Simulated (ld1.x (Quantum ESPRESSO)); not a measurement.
**Pseudopotential generation for iridium: RRKJ, LDA (PZ)**

Task: generate the file, and judge it by its errors in other configurations, its logarithmic derivatives, its ghosts and its cutoff.

The numbers are computed with ld1.x (Quantum ESPRESSO) 7.5 (LDA (PZ), scalar-relativistic, spin-unpolarised reference atom).

**1. Settings**

Typed settings, in words:

```
element                 : iridium (Ir, Z = 77)
type                    : norm-conserving RRKJ (Kleinman–Bylander form)
frozen core             : [Kr] 4d10 4f14
valence charge          : 17
reference configuration : 5s2 5p6 5d6 6s0 6p0 (charge +3)
partial waves           : 5p (bound): rc 2.04 bohr; 5d (bound): rc 2.34 bohr; 5f channel at 0.1 Ry: rc 2.50 bohr; 5s (bound): rc 1.12 bohr
local potential         : the s channel
core correction         : a·sin(br)/r model core inside 0.85 bohr
```

The outer shells as boxes (Hund's rule for the drawing; the calculation is spin-unpolarised):

```
[Kr] core
4d [↑↓][↑↓][↑↓][↑↓][↑↓]
4f [↑↓][↑↓][↑↓][↑↓][↑↓][↑↓][↑↓]
5s [↑↓]
5p [↑↓][↑↓][↑↓]
5d [↑↓][↑ ][↑ ][↑ ][↑ ]
6s [  ]
6p [  ][  ][  ]
```

An earlier all-electron run gives the scale for the radii.

All-electron outer shells of the reference configuration (LDA (PZ), scalar-relativistic, ld1.x):

| shell | level (eV) | outermost node (bohr) | outermost maximum (bohr) |
| --- | --- | --- | --- |
| 5s | -129.96 | 0.50 | 0.89 |
| 4f | -94.44 | – | 0.39 |
| 5p | -86.35 | 0.54 | 1.01 |
| 5d | -37.19 | 0.59 | 1.28 |
| 6s | -31.82 | 1.15 | 2.16 |
| 6p | -22.82 | 1.35 | 2.60 |
| 5f | -9.98 | 0.74 | 3.43 |

**2. Generation**

Ir.in

```
 &input
   title='Ir', zed=77., rel=1, dft='PZ', iswitch=3,
   config='[Xe] 4f14 5d6 5f-2 6s0 6p0',
   nld=4, rlderiv=2.70, eminld=-12.0, emaxld=5.0, deld=0.04
 /
 &inputp
   pseudotype=2, tm=.false., lloc=0,
   nlcc=.true., rcore=0.85,
   file_pseudopw='Ir.UPF', file_wfcaegen='ae.wfc', file_wfcncgen='nc.wfc', file_beta='beta', file_chi='chi'
 /
4
5P  2  1   6.00   0.00  2.04  2.04  0.0
5D  3  2   6.00   0.00  2.34  2.34  0.0
5F  4  3  -2.00   0.10  2.50  2.50  0.0
5S  1  0   2.00   0.00  1.12  1.12  0.0
 &test
   configts(1)='5s2 5p6 5d6 6s0 6p0'
 /
```

Launch:

```console
ld1.x < Ir.in > Ir.out
```

The output, Ir.out (without the banner and most projector matrices):

```text
     Program LD1 v.7.5
     --------------------------- All-electron run ----------------------------

     Ir
     scalar relativistic calculation

     atomic number is 77.00
     dft =PZ   lsd =0 sic =0 latt =0  beta=0.20 tr2=1.0E-14
     Exchange-correlation= PZ
                           (   1   1   0   0   0   0   0)
     mesh =1277 r(mesh) = 100.10249 a.u. xmin = -7.00 dx = 0.01250
     1 Ry =  13.60569312 eV, c = 137.03599908

     n l     nl                  e(Ry)          e(Ha)          e(eV)
     1 0     1S 1( 2.00)     -5593.8743     -2796.9371    -76108.5365
     2 0     2S 1( 2.00)      -980.5896      -490.2948    -13341.6016
     2 1     2P 1( 6.00)      -852.4561      -426.2281    -11598.2562
     3 0     3S 1( 2.00)      -231.1217      -115.5608     -3144.5706
     3 1     3P 1( 6.00)      -193.6639       -96.8320     -2634.9320
     4 0     4S 1( 2.00)       -51.1021       -25.5511      -695.2797
     4 1     4P 1( 6.00)       -38.8135       -19.4067      -528.0844
     3 2     3D 1(10.00)      -152.3829       -76.1915     -2073.2752
     5 0     5S 1( 2.00)        -9.5518        -4.7759      -129.9590
     5 1     5P 1( 6.00)        -6.3463        -3.1731       -86.3457
     4 2     4D 1(10.00)       -23.7253       -11.8626      -322.7989
     4 3     4F 1(14.00)        -6.9412        -3.4706       -94.4401
     5 2     5D 1( 6.00)        -2.7333        -1.3666       -37.1884
     6 0     6S 1( 0.00)        -2.3384        -1.1692       -31.8161
     6 1     6P 1( 0.00)        -1.6770        -0.8385       -22.8173

     final scf error:  7.9E-15 reached in  29 iterations

     Etot =  -35630.676361 Ry,  -17815.338181 Ha, -484780.048339 eV

     Ekin =   39613.628883 Ry,   19806.814441 Ha,  538970.878068 eV
     Encl =  -88269.570259 Ry,  -44134.785130 Ha,-1200968.685046 eV
     Eh   =   13695.360979 Ry,    6847.680489 Ha,  186334.878689 eV
     Exc  =    -670.095964 Ry,    -335.047982 Ha,   -9117.120050 eV

     normalization and overlap integrals

     s(1S/1S) =  1.000000  <r> =   0.0174  <r2> =    0.0004  r(max) =   0.0108
     s(2S/2S) =  1.000000  <r> =   0.0736  <r2> =    0.0064  r(max) =   0.0620
     s(2P/2P) =  1.000000  <r> =   0.0663  <r2> =    0.0054  r(max) =   0.0514
     s(3S/3S) =  1.000000  <r> =   0.1906  <r2> =    0.0415  r(max) =   0.1749
     s(3P/3P) =  1.000000  <r> =   0.1914  <r2> =    0.0425  r(max) =   0.1749
     s(4S/4S) =  1.000000  <r> =   0.4235  <r2> =    0.2025  r(max) =   0.3990
     s(4P/4P) =  1.000000  <r> =   0.4508  <r2> =    0.2311  r(max) =   0.4195
     s(3D/3D) =  1.000000  <r> =   0.1733  <r2> =    0.0352  r(max) =   0.1414
     s(5S/5S) =  1.000000  <r> =   0.9743  <r2> =    1.0651  r(max) =   0.8880
     s(5P/5P) =  1.000000  <r> =   1.1242  <r2> =    1.4278  r(max) =   1.0062
     s(4D/4D) =  1.000000  <r> =   0.4786  <r2> =    0.2650  r(max) =   0.4247
     s(4F/4F) =  1.000000  <r> =   0.5347  <r2> =    0.3500  r(max) =   0.3940
     s(5D/5D) =  1.000000  <r> =   1.5461  <r2> =    2.7640  r(max) =   1.2760
     s(6S/6S) =  1.000000  <r> =   2.3757  <r2> =    6.2906  r(max) =   2.1569
     s(6P/6P) =  1.000000  <r> =   2.8748  <r2> =    9.2270  r(max) =   2.6018

     ------------------------ End of All-electron run ------------------------

     --------------------- Generating NC pseudopotential ---------------------

      Generating local pot.: lloc=0, matching radius rcloc =   1.1200

      Computing core charge for nlcc:

       r > 0.86 : true rho core
       r < 0.86 : rho core = a sin(br)/r    a=  28.60  b=   3.15

      Integrated core pseudo-charge :  10.15

      Wfc   5P  rcut= 2.026  Estimated cut-off energy=       45.71 Ry
      This function has    0 nodes for 0 < r <    2.026

      Wfc   5D  rcut= 2.354  Estimated cut-off energy=       43.07 Ry
      This function has    0 nodes for 0 < r <    2.354

      Wfc   5F  rcut= 2.475  Estimated cut-off energy=       48.39 Ry
      This function has    0 nodes for 0 < r <    2.475

     ------------------- End of pseudopotential generation -------------------

     [... the all-electron block is printed once more ...]


     Computing logarithmic derivative in   2.68442
     Message from routine compute phi:
     negative determinant

      ld=  -1.036037 f2ae -3.536052 faenor  0.634027
     Computing logarithmic derivative in   2.68442
     Computing the partial wave expansion
       no projector for channel:   0
     R is outside the sphere for l=    1 j= 0.00
     R is outside the sphere for l=    2 j= 0.00
     R is outside the sphere for l=    3 j= 0.00

     ---------------------- Testing the pseudopotential ----------------------

     Ir
     scalar relativistic calculation

     atomic number is 77.00   valence charge is 17.00
     dft =PZ   lsd =0 sic =0 latt =0  beta=0.20 tr2=1.0E-14
     mesh =1277 r(mesh) = 100.10249 xmin = -7.00 dx = 0.01250

     n l     nl             e AE (Ry)        e PS (Ry)    De AE-PS (Ry)
     1 0     5S   1( 2.00)       -9.55181       -9.55191        0.00010
     2 1     5P   1( 6.00)       -6.34629       -6.34629       -0.00000
     3 2     5D   1( 6.00)       -2.73329       -2.73329        0.00000
     2 0     6S   1( 0.00)       -2.33844       -2.36376        0.02532  !
     3 1     6P   1( 0.00)       -1.67704       -1.69582        0.01878  !

     eps = 3.6E-15  iter =  3

     Etot =  -35630.676361 Ry,  -17815.338181 Ha, -484780.048339 eV
     Etotps =  -229.143149 Ry,    -114.571575 Ha,   -3117.651371 eV

     Ekin =      61.701097 Ry,      30.850548 Ha,     839.486185 eV
     Encl =    -384.958810 Ry,    -192.479405 Ha,   -5237.631430 eV
     Ehrt =     137.147504 Ry,      68.573752 Ha,    1865.986852 eV
     Ecxc =     -46.089408 Ry,     -23.044704 Ha,    -627.078336 eV
     (Ecc =     -22.290103 Ry,     -11.145052 Ha,    -303.272306 eV)
     Epseu=       3.056467 Ry,       1.528234 Ha,      41.585357 eV

     ---------------------- End of pseudopotential test ----------------------
```

Wall time 5.1 s (1 thread, shared host). (Generation and the later configuration tests together.)

Partial waves on a coarse radial grid (AE all-electron, PS pseudo):

```
r (bohr)    5d AE   5d PS    5p AE   5p PS
   0.125   0.2699  0.0034   0.3823  0.0433
   0.250  -0.2144  0.0263  -0.2321  0.1651
   0.375  -0.4219  0.0831  -0.5816  0.3435
   0.500  -0.2250  0.1790  -0.1708  0.5473
   0.625   0.1050  0.3092   0.3996  0.7427
   0.750   0.4105  0.4600   0.8235  0.9005
   0.875   0.6385  0.6122   1.0463  1.0010
   1.000   0.7848  0.7459   1.1077  1.0365
   1.125   0.8629  0.8453   1.0647  1.0111
   1.250   0.8895  0.9014   0.9648  0.9374
   1.375   0.8801  0.9138   0.8409  0.8326
   1.500   0.8466  0.8883   0.7132  0.7140
   1.625   0.7981  0.8358   0.5930  0.5957
   1.750   0.7410  0.7681   0.4857  0.4873
   1.875   0.6798  0.6953   0.3931  0.3935
   2.000   0.6178  0.6244   0.3152  0.3152
   2.125   0.5569  0.5587   0.2508  0.2508
   2.250   0.4987  0.4989   0.1982  0.1982
   2.375   0.4439  0.4439   0.1558  0.1558
   2.500   0.3932  0.3932   0.1218  0.1218
   2.625   0.3467  0.3467   0.0949  0.0949
   2.750   0.3044  0.3044   0.0736  0.0736
   2.875   0.2663  0.2663   0.0569  0.0569
   3.000   0.2323  0.2323   0.0439  0.0439
   3.125   0.2019  0.2019   0.0338  0.0338
   3.250   0.1750  0.1750   0.0259  0.0259
```

(Part 1 of 2 ends here.)
